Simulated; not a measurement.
# Te2P3: structure types compared, part 4 of 4

2 trial structures of Te2P3 are relaxed, then compared.

DFT PBE, scalar-relativistic, plane waves, PAW. Earlier steps stand in the parts before.

### 8 Relaxing cell and atoms (candidate B)

input.yaml reads:

```yaml
crystal:
  lattice:
    - [6.4599073018, 0.0, 0.0]
    - [0.0, 6.4599073018, 0.0]
    - [0.0, 0.0, 6.4599073018]
  atoms:
    - { symbol: Te, position: [0.25, 0.25, 0.25] }
    - { symbol: Te, position: [0.25, 0.75, 0.75] }
    - { symbol: Te, position: [0.75, 0.75, 0.25] }
    - { symbol: Te, position: [0.75, 0.25, 0.75] }
    - { symbol: P, position: [0.0, 0.5, 0.5] }
    - { symbol: P, position: [0.0, 0.5, 0.0] }
    - { symbol: P, position: [0.5, 0.0, 0.5] }
    - { symbol: P, position: [0.0, 0.0, 0.5] }
    - { symbol: P, position: [0.5, 0.0, 0.0] }
    - { symbol: P, position: [0.5, 0.5, 0.0] }
basis:
  ecutwfc: 420
kpoints:
  mp_grid: { grid: [6, 6, 6] }
hamiltonian:
  xc: pbe
scf:
  occupations: { method: gaussian, width: 0.1 }
output:
  forces: true
  stress: true
  eigenvalues: true
relax:
  adjacent_minimum: "off"
  f_tol: 0.01
  max_steps: 80
  cell: { stress_tol: 0.05 }
```

Run with:

```console
dft run input.yaml --threads 1 --pin off --max-ram 2560MiB --backend cpu --events-out ev --progress --plain --runs-dir out
```

Log:

```text
Warning: RAYON_NUM_THREADS=1 ignored (pool sized by the plan → 1); use --threads N
Engine: dft, x86_64-unknown-linux-gnu
Pseudopotentials: kind: paw
Pseudopotential: Te, paw, valence charge 16, recommended cutoff 420 eV (normal), Te.paw
Pseudopotential: P, paw, valence charge 5, recommended cutoff 420 eV (normal), P.paw
Functional definition: PBE
  parameter kappa = 0.804
  parameter beta = 0.06672455060314922
  exchange = pbe_x(kappa = kappa, mu = beta*pi^2/3)
  correlation = pbe_c(beta = beta)
Crystal: 10 atoms, lattice volume = 269.575 Å³
Basis set: ecut = 420 eV, 5257 PW (Γ), exchange–correlation on 90×90×90 points (8 copies of the dense FFT grid, shifted against one another)
Bands: 57, of which v1, the nominal top of the filled ones, is band 47 counted from 1 (46 counted from 0)
Symmetry: 48 space group operations
Space group: Pn-3m (ITA 224), of the structure as read, at distance tolerance 6.5e-5 Å
k-points: 20 of 216
Non-local potential: Te, projectors of the file, l = 0: 2, l = 1: 2, l = 2: 2, l = 3: 2
Non-local potential: P, projectors of the file, l = 0: 2, l = 1: 2, l = 2: 2
PAW form: soft (Blöchl's): semilocal exchange-correlation on the pseudo side does not see the compensation charge
PAW one-centre angular grid: Te, 590 points (default); XC on 64 Gauss nodes
PAW one-centre angular grid: P, 110 points (default); XC on 64 Gauss nodes
Initial density: superposition of atomic densities (neutral atoms: chi_scale 0, normalization atom), corrected by the library's trained network
Initial wavefunctions: pseudopotential atomic-orbital guess
Functional: x = pbe(κ = 0.804, μ = 0.2195149727645171), c = pbe(β = 0.06672455060314922)
SCF iter   1: F=—  HF=-32446.954236 eV  |F-HF|=—  |Δ(HF+E_count)|=         —  Δρ=2.72e-3  dr2=1.56e-2  ethr=1.77e-3  ⟨swp⟩=7.8  Hψ=4896  notcnv=0
preconditioner: auto → LDOS  [metal: Δε(μ)=0.051 eV  Ē_g=7.481 eV  σ=0.100 eV  W_gap=0.27  n_scr=56 (ndim 8)  ℏωp=16.6 eV  f_vac=0.068  D(μ)=8.40/eV (n_scr^D=56)  β→1.0]
SCF iter   2: F=—  HF=-32446.952918 eV  |F-HF|=—  |Δ(HF+E_count)|=   1.32e-3  Δρ=6.71e-4  dr2=9.71e-4  ethr=1.66e-5  ⟨swp⟩=3.4  Hψ=2631  notcnv=0  defer=1
SCF iter   3: F=—  HF=-32446.953033 eV  |F-HF|=—  |Δ(HF+E_count)|=   1.15e-4  Δρ=1.15e-4  dr2=4.54e-5  ethr=1.03e-6  ⟨swp⟩=2.1  Hψ=2097  notcnv=0  defer=1
SCF iter   4: F=—  HF=-32446.953048 eV  |F-HF|=—  |Δ(HF+E_count)|=   1.50e-5  Δρ=3.93e-5  dr2=6.84e-6  ethr=4.83e-8  ⟨swp⟩=2.5  Hψ=2060  notcnv=0  defer=1
SCF iter   5: F=—  HF=-32446.953052 eV  |F-HF|=—  |Δ(HF+E_count)|=   3.60e-6  Δρ=1.22e-5  dr2=6.13e-7  ethr=7.28e-9  ⟨swp⟩=2.2  Hψ=2053  notcnv=0  defer=1
SCF iter   6: F=-32446.953052 eV  HF=-32446.953052 eV  |F-HF|=1.03e-8  |Δ(HF+E_count)|=   9.62e-8  Δρ=2.26e-6  dr2=1.37e-8  ethr=1.06e-10  ⟨swp⟩=12.2  Hψ=5384  notcnv=0
SCF 1 converged in 6 iterations: F = -32446.953052 eV  dr2 = 1.37e-8
relax step   1: F+E_penalty+E_count = -32446.95305188 eV  Δ(F+E_penalty+E_count) = +0.000e0 eV  max|allowed force component| = 2.637e-17 eV/Å  Δτ_max = 0.0000 Å  P = -0.160 GPa  Ω = 269.575 Å³  (6 SCF iters, dr2 threshold 1.00e-7 eV, accepted)
Crystal: 10 atoms, lattice volume = 268.147 Å³
Initial density: handed on by an earlier stage of this run
Initial wavefunctions: those handed on with the density
iter 1 solved again at ethr=3.20e-7 eV; its pass at ethr=3.10e-3 eV (dr2=3.01e-4 eV) is discarded
SCF iter   1: F=—  HF=-32446.953559 eV  |F-HF|=—  |Δ(HF+E_count)|=         —  Δρ=2.09e-4  dr2=2.65e-4  ethr=3.20e-7  ⟨swp⟩=3.4  Hψ=5316  notcnv=0
preconditioner: auto → LDOS  [metal: Δε(μ)=0.045 eV  Ē_g=7.505 eV  σ=0.100 eV  W_gap=0.24  n_scr=56 (ndim 8)  ℏωp=16.7 eV  f_vac=0.061  D(μ)=8.17/eV (n_scr^D=56)  β→1.0]
SCF iter   2: F=—  HF=-32446.953494 eV  |F-HF|=—  |Δ(HF+E_count)|=   6.50e-5  Δρ=5.00e-5  dr2=6.57e-6  ethr=2.82e-7  ⟨swp⟩=2.0  Hψ=1572  notcnv=0
SCF iter   3: F=—  HF=-32446.953463 eV  |F-HF|=—  |Δ(HF+E_count)|=   3.17e-5  Δρ=1.47e-5  dr2=1.10e-6  ethr=6.99e-9  ⟨swp⟩=2.0  Hψ=1692  notcnv=0
SCF iter   4: F=-32446.953463 eV  HF=-32446.953463 eV  |F-HF|=1.24e-8  |Δ(HF+E_count)|=   1.37e-7  Δρ=2.90e-6  dr2=3.41e-8  ethr=6.79e-11  ⟨swp⟩=6.4  Hψ=5480  notcnv=0
SCF 2 converged in 4 iterations: F = -32446.953463 eV  dr2 = 3.41e-8
relax step   2: F+E_penalty+E_count = -32446.95346267 eV  Δ(F+E_penalty+E_count) = -4.108e-4 eV  max|allowed force component| = 8.003e-17 eV/Å  Δτ_max = 0.0000 Å  P = +0.114 GPa  Ω = 268.147 Å³  energy of the carried Pulay correction = +2.023e-4 eV  (4 SCF iters, dr2 threshold 6.39e-8 eV, accepted)
Crystal: 10 atoms, lattice volume = 268.740 Å³
iter 1 solved again at ethr=5.46e-8 eV; its pass at ethr=3.10e-3 eV (dr2=5.14e-5 eV) is discarded
SCF iter   1: F=—  HF=-32446.953633 eV  |F-HF|=—  |Δ(HF+E_count)|=         —  Δρ=8.64e-5  dr2=4.56e-5  ethr=5.46e-8  ⟨swp⟩=3.4  Hψ=5336  notcnv=0
preconditioner: auto → LDOS  [metal: Δε(μ)=0.047 eV  Ē_g=7.496 eV  σ=0.100 eV  W_gap=0.25  n_scr=56 (ndim 8)  ℏωp=16.6 eV  f_vac=0.063  D(μ)=8.16/eV (n_scr^D=56)  β→1.0]
SCF iter   2: F=—  HF=-32446.953621 eV  |F-HF|=—  |Δ(HF+E_count)|=   1.17e-5  Δρ=2.05e-5  dr2=1.08e-6  ethr=4.85e-8  ⟨swp⟩=2.0  Hψ=1576  notcnv=0
SCF iter   3: F=—  HF=-32446.953589 eV  |F-HF|=—  |Δ(HF+E_count)|=   3.22e-5  Δρ=6.04e-6  dr2=1.80e-7  ethr=3.47e-11  ⟨swp⟩=8.6  Hψ=5737  notcnv=0
SCF iter   4: F=-32446.953589 eV  HF=-32446.953589 eV  |F-HF|=1.45e-9  |Δ(HF+E_count)|=   2.68e-8  Δρ=1.34e-6  dr2=6.81e-9  ethr=3.47e-11  ⟨swp⟩=5.0  Hψ=4060  notcnv=0
SCF 3 converged in 4 iterations: F = -32446.953589 eV  dr2 = 6.81e-9
relax step   3: F+E_penalty+E_count = -32446.95358871 eV  Δ(F+E_penalty+E_count) = -1.260e-4 eV  max|allowed force component| = 1.582e-16 eV/Å  Δτ_max = 0.0000 Å  P = -0.001 GPa  Ω = 268.740 Å³  energy of the carried Pulay correction = +1.181e-4 eV  (4 SCF iters, dr2 threshold 3.26e-8 eV, accepted)
Initial wavefunctions: pseudopotential atomic-orbital guess (no wavefunctions were taken with the density)
iter 1 solved again at ethr=4.47e-8 eV; its pass at ethr=3.10e-3 eV (dr2=4.20e-5 eV) is discarded
SCF iter   1: F=—  HF=-32446.953523 eV  |F-HF|=—  |Δ(HF+E_count)|=         —  Δρ=2.48e-6  dr2=8.45e-9  ethr=4.47e-8  ⟨swp⟩=5.8  Hψ=8863  notcnv=0
preconditioner: auto → LDOS  [metal: Δε(μ)=0.047 eV  Ē_g=7.496 eV  σ=0.100 eV  W_gap=0.25  n_scr=56 (ndim 8)  ℏωp=16.6 eV  f_vac=0.062  D(μ)=8.17/eV (n_scr^D=56)  β→1.0]
SCF iter   2: F=—  HF=-32446.953492 eV  |F-HF|=—  |Δ(HF+E_count)|=   3.03e-5  Δρ=7.55e-7  dr2=1.94e-9  ethr=8.99e-12  ⟨swp⟩=3.4  Hψ=2567  notcnv=0
SCF iter   3: F=—  HF=-32446.953492 eV  |F-HF|=—  |Δ(HF+E_count)|=  5.82e-10  Δρ=2.98e-7  dr2=3.42e-10  ethr=2.07e-12  ⟨swp⟩=2.0  Hψ=2097  notcnv=0
SCF iter   4: F=-32446.953492 eV  HF=-32446.953492 eV  |F-HF|=7.28e-12  |Δ(HF+E_count)|=  2.55e-11  Δρ=1.14e-7  dr2=3.28e-11  ethr=1.00e-12  ⟨swp⟩=9.6  Hψ=5096  notcnv=0
SCF 4 converged in 4 iterations: F = -32446.953492 eV  dr2 = 3.28e-11
relax step   4: F+E_penalty+E_count = -32446.95349247 eV  Δ(F+E_penalty+E_count) = +9.624e-5 eV  max|allowed force component| = 1.559e-16 eV/Å  Δτ_max = 0.0000 Å  P = -0.001 GPa  Ω = 268.740 Å³  stress off target by 8.72e-4 GPa  SCF on the basis re-selected at this cell (its energy is not comparable with the rows above)  (4 SCF iters)
basis re-selected at this cell: Δ(F+E_penalty+E_count) = +9.624e-5 eV, ΔP = -0.000 GPa vs the last step (what re-selecting the basis moved, of the pressure what is left beyond the Pulay correction that the steps carried, after the strain that the cell walked since its last selection, with what the two solves' SCF thresholds leave and, on support functions, any second-order correction that the steps lacked; it is no measure of the basis error at this ecutwfc). This SCF's stress stands 8.72e-4 GPa from its target on what of the cell is left free (relax.cell.stress_tol is 5.00e-2 GPa) and its largest allowed force component is 1.56e-16 eV/Å (relax.f_tol is 1.00e-2 eV/Å): within both
SCF converged after 4 iterations
Free energy (F): -32446.953492 eV
Harris-Foulkes:  -32446.953492 eV  (|F-HF|=7.28e-12)
Internal energy: -32446.912651 eV  (E = F + TS)
E sigma→0 (E₀):  -32446.933072 eV
Entropy (-TS):   -0.040841 eV (-4.084 meV/atom)
Fermi energy:    7.224235 eV
--- Per-component energies (eV) ---
  E_band       = -1135.390392
  E_kinetic    = 1125.199585
  E_local      = -6468.986727  (includes V_loc(G=0)·N_el)
  E_nonlocal   = -1038.953099
  E_hartree    = 3788.249562
  E_xc         = -856.808468
  E_vxc        = -768.796380  (∫ρ·V_xc dr)
  E_paw        = -22062.504562  (= ΣΔE_a)
  E_vpaw       = -1560.352223  (= ΣTr[D̂ρ^β])
  E_aug_tail   = -0.000769  (compensation charges beyond the density's cutoff)
  E_ewald      = -6933.108173
  E_smearing   = -0.040841  (= −TS)
  E_closure    = -0.000000  (closes the sum)
  Σ components = -32446.953492   (vs F -32446.953492, Δ=0.00e0)
--- Forces (eV/Å), atoms counted from 1 ---
  atom   1  Te     0.00000000     0.00000000    -0.00000000
  atom   2  Te     0.00000000     0.00000000     0.00000000
  atom   3  Te     0.00000000    -0.00000000     0.00000000
  atom   4  Te     0.00000000     0.00000000     0.00000000
  atom   5  P      0.00000000     0.00000000     0.00000000
  atom   6  P     -0.00000000    -0.00000000    -0.00000000
  atom   7  P      0.00000000     0.00000000     0.00000000
  atom   8  P     -0.00000000    -0.00000000     0.00000000
  atom   9  P     -0.00000000    -0.00000000    -0.00000000
  atom  10  P      0.00000000     0.00000000    -0.00000000
  max |Σ_I F_I| component: 2.31e-17 eV/Å
--- Stress (GPa, compression-positive) ---
       -0.000872      -0.000000      -0.000000
       -0.000000      -0.000872      -0.000000
       -0.000000      -0.000000      -0.000872
  P = ⅓ Tr σ = -0.0009 GPa (-0.009 kbar)
--- Band table (eV; the first three rows and the last of 20) ---
  k-point 0: bands = ["-30.4751", "-30.4751", "-30.4745", "-30.4745", "-30.4745", "-30.4738", "-30.4738", "-30.4738", "-30.3607", "-30.3607", "-30.3605", "-30.3605", "-30.3605", "-30.3599", "-30.3599", "-30.3599", "-30.3267", "-30.3258", "-30.3258", "-30.3258", "-6.8141", "-4.6584", "-4.6584", "-4.6584", "-3.9162", "-3.9162", "-1.9238", "-1.9238", "-1.7894", "0.5416", "1.3495", "1.3495", "1.3495", "2.7040", "2.7040", "2.7040", "4.7080", "4.7080", "4.7080", "4.8435", "4.8435", "4.8435", "5.4308", "6.0925", "6.0925", "6.0925", "8.3988", "8.3988", "8.3988", "8.6438", "8.6438", "9.1474", "9.1474", "9.1474", "10.4010", "10.6645", "10.6645"]
  k-point 1: bands = ["-30.4751", "-30.4750", "-30.4746", "-30.4745", "-30.4745", "-30.4739", "-30.4738", "-30.4738", "-30.3607", "-30.3607", "-30.3606", "-30.3605", "-30.3605", "-30.3600", "-30.3599", "-30.3599", "-30.3267", "-30.3259", "-30.3258", "-30.3258", "-6.7393", "-5.0872", "-4.6557", "-4.6557", "-3.8327", "-3.4346", "-2.1733", "-1.9436", "-1.7484", "0.1857", "1.3629", "1.3629", "1.7624", "2.6157", "2.6157", "3.0332", "4.3185", "4.3185", "4.5890", "4.8598", "5.2762", "5.2762", "5.3220", "6.4065", "6.4065", "6.4973", "7.0625", "8.2914", "8.2914", "8.4527", "8.6753", "9.2389", "9.2389", "9.6659", "10.3317", "10.3317", "10.4242"]
  k-point 2: bands = ["-30.4750", "-30.4748", "-30.4747", "-30.4744", "-30.4744", "-30.4741", "-30.4739", "-30.4739", "-30.3607", "-30.3606", "-30.3605", "-30.3604", "-30.3604", "-30.3601", "-30.3600", "-30.3600", "-30.3265", "-30.3260", "-30.3258", "-30.3258", "-6.5171", "-5.6660", "-4.6503", "-4.6503", "-3.5859", "-2.7390", "-2.6845", "-2.0198", "-1.5950", "-0.5166", "1.3843", "1.3843", "2.4940", "2.4940", "2.7598", "3.5868", "3.9064", "3.9064", "4.2814", "5.0108", "5.4026", "5.5294", "5.9663", "5.9663", "6.9271", "6.9271", "6.9517", "7.8213", "8.0401", "8.0401", "8.3499", "9.3915", "9.3915", "9.5695", "9.5695", "9.7824", "10.3408"]
  k-point 19: bands = ["-30.4747", "-30.4747", "-30.4747", "-30.4744", "-30.4744", "-30.4744", "-30.4739", "-30.4739", "-30.3607", "-30.3607", "-30.3606", "-30.3606", "-30.3606", "-30.3599", "-30.3599", "-30.3599", "-30.3261", "-30.3261", "-30.3261", "-30.3260", "-5.6366", "-5.6366", "-5.6366", "-4.7190", "-3.5271", "-3.5271", "-3.5271", "-0.7305", "-0.7305", "-0.7305", "1.8534", "2.6814", "2.6814", "2.6814", "2.9060", "2.9060", "3.8619", "3.8619", "3.8619", "5.2591", "5.2591", "5.2591", "5.6918", "5.6918", "6.4251", "6.4251", "6.4251", "7.0854", "7.0854", "7.0854", "8.0603", "10.1990", "10.1990", "10.1990", "10.2731", "10.2731", "10.4035"]
--- Relaxed structure (3 steps of the walk, 3 accepted, 1 SCFs on fresh bases) ---
  F+E_penalty+E_count = -32446.95349247 eV   max|allowed force component| = 1.559e-16 eV/Å   (the final SCF, on the basis selected at the relaxed cell)
  cell:  # Å, volume = 268.7402 Å³
    - [6.453236021879953, -4.49383653690355e-34, -8.024708101613482e-35]
    - [-4.49383653690355e-34, 6.453236021879953, -8.024708101613482e-36]
    - [4.81482486096809e-35, -8.024708101613482e-36, 6.453236021879953]
  atoms:
    - { symbol: Te, position: [0.24999999999999997, 0.24999999999999997, 0.24999999999999997] }
    - { symbol: Te, position: [0.24999999999999997, 0.75, 0.75] }
    - { symbol: Te, position: [0.75, 0.75, 0.24999999999999997] }
    - { symbol: Te, position: [0.75, 0.24999999999999997, 0.75] }
    - { symbol: P, position: [-3.071129207186918e-35, 0.49999999999999994, 0.49999999999999994] }
    - { symbol: P, position: [1.4319643372426283e-35, 0.49999999999999994, -8.734448685315932e-37] }
    - { symbol: P, position: [0.49999999999999994, 2.562104947692673e-36, 0.49999999999999994] }
    - { symbol: P, position: [-3.071614454336102e-36, 2.5621049476926732e-36, 0.49999999999999994] }
    - { symbol: P, position: [0.49999999999999994, 3.804337649604272e-36, 2.6455674573523575e-35] }
    - { symbol: P, position: [0.49999999999999994, 0.49999999999999994, 4.0954859391148026e-36] }
```

It took 93 s on 1 thread of AMD EPYC 7R43 (Zen 3), shared host; peak memory 0.65 GiB.

Step by step:

| step | E - E(step 1) (eV/cell) | largest force component (eV/Å) | pressure (GPa) | volume (Å³) |
| --- | --- | --- | --- | --- |
| 1 | 0.0000 | 0.0000 | -0.16 | 269.57 |
| 2 | -0.0004 | 0.0000 | 0.11 | 268.15 |
| 3 | -0.0005 | 0.0000 | 0.00 | 268.74 |
| 4 | -0.0004 | 0.0000 | 0.00 | 268.74 |

Step 1 is the start. Step 4 repeats the geometry before it on a plane-wave basis chosen anew for that cell, so its energy need not be comparable with the rows above.

|  | before | after | change |
| --- | --- | --- | --- |
| a (Å) | 6.460 | 6.453 | -0.1 % |
| b (Å) | 6.460 | 6.453 | -0.1 % |
| c (Å) | 6.460 | 6.453 | -0.1 % |
| volume (Å³/atom) | 26.96 | 26.87 | -0.3 % |
| shortest distance (Å) | 2.797 | 2.794 | -0.1 % |
| space group (0.01 Å) | Pn-3m | Pn-3m | same |

The run keeps the 48 symmetry operations of the start, so it could not have lowered the symmetry.

### 9 Results

This closing draws on all 4 parts.

Formation energies count from the elements, computed with the same settings in runs not shown here.

Rows marked E are candidates relaxed earlier by the same steps.

| candidate | start | space group at the end | atoms | volume (Å³/atom) | energy above the lowest (meV/atom) | gap on the mesh (eV) | formation energy (eV/atom) |
| --- | --- | --- | --- | --- | --- | --- | --- |
| A | A-type sesquioxide type (P-3m1, No. 164) | P-3m1 | 5 | 25.71 | 0.0 | 0.00 | +0.183 |
| E1 | corundum type (R-3c, No. 167) | R-3c | 10 | 26.21 | 443.3 | 0.00 | +0.627 |
| B | Mg3P2 type (Pn-3m, No. 224) | Pn-3m | 10 | 26.87 | 511.1 | 0.00 | +0.694 |

What this shows: The lowest is A, in P-3m1; E1 follows 443 meV/atom higher. Other structures, not tried here, may lie lower. The lowest formation energy here, +0.18 eV/atom, is positive, so the elements lie lower than the structures tried; another structure of the compound can lie lower. Spin-orbit coupling is left out for Te. Where a structure here is layered, its layers are held mostly by dispersion, which this level lacks, so their spacing and the stiffness across them are unreliable there.
